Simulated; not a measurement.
# ZrCrF6: the cost of one run

Method: DFT PBE, scalar-relativistic, plane waves, PAW.

## Step 1: The system as given

The structure is cubic, space group Fm-3m (No. 225). The conventional cell has a = 8.318 Å, b = 8.318 Å, c = 8.318 Å, α = 90.00°, β = 90.00°, γ = 90.00°. Around Zr (site symmetry m-3m) lie 6 F at 2.04 Å. Cr (site symmetry m-3m) has 6 F at 2.12 Å in its first shell of neighbours. F (site symmetry 4mm) is surrounded by 1 Zr at 2.04 Å and 1 Cr at 2.12 Å.

As a file:

```cif
data_structure
_symmetry_space_group_name_H-M 'Fm-3m'
_symmetry_Int_Tables_number 225
_cell_length_a 8.3176
_cell_length_b 8.3176
_cell_length_c 8.3176
_cell_angle_alpha 90.000
_cell_angle_beta 90.000
_cell_angle_gamma 90.000
_cell_volume 575.44
loop_
_atom_site_label
_atom_site_type_symbol
_atom_site_symmetry_multiplicity
_atom_site_Wyckoff_symbol
_atom_site_fract_x
_atom_site_fract_y
_atom_site_fract_z
_atom_site_occupancy
Zr1 Zr 4 b 0.50000 0.00000 0.00000 1
Cr1 Cr 4 a 0.00000 0.00000 0.00000 1
F1 F 24 e 0.50000 0.24565 0.00000 1
```

This is candidate A: structure listed in a database for this formula (Fm-3m, No. 225).

(A quick probe on a coarse mesh, which set the mesh and smearing, is not shown.)

## Step 3: The relaxation (candidate A)

Contents of input.yaml:

```yaml
crystal:
  lattice:
    - [0.0, 4.158821, 4.158821]
    - [4.158821, 0.0, 4.158821]
    - [4.158821, 4.158821, 0.0]
  atoms:
    - { symbol: Zr, position: [0.5, 0.5, 0.5] }
    - { symbol: Cr, position: [0.0, 0.0, 0.0], spin: 3.56 }
    - { symbol: F, position: [0.745651, 0.254349, 0.745651] }
    - { symbol: F, position: [0.254349, 0.254349, 0.745651] }
    - { symbol: F, position: [0.254349, 0.745651, 0.254349] }
    - { symbol: F, position: [0.254349, 0.745651, 0.745651] }
    - { symbol: F, position: [0.745651, 0.254349, 0.254349] }
    - { symbol: F, position: [0.745651, 0.745651, 0.254349] }
basis:
  ecutwfc: 420
kpoints:
  mp_grid: { grid: [8, 8, 8] }
hamiltonian:
  xc: pbe
scf:
  occupations: { method: gaussian, width: 0.1 }
output:
  forces: true
  stress: true
  eigenvalues: true
  populations: true
magnetization:
  spin_polarized: true
relax:
  adjacent_minimum: "off"
  f_tol: 0.01
  max_steps: 80
  cell: { stress_tol: 0.05 }
```

On the command line:

```bash
$ dft run input.yaml --threads 1 --pin off --max-ram 2560MiB --backend cpu --events-out ev --progress --plain --runs-dir out
```

**Question.** How long does this run take on 1 thread of Arm Neoverse V1, shared host, and how much memory does it need?

About 2.9 min, with a peak of 0.61 GiB.
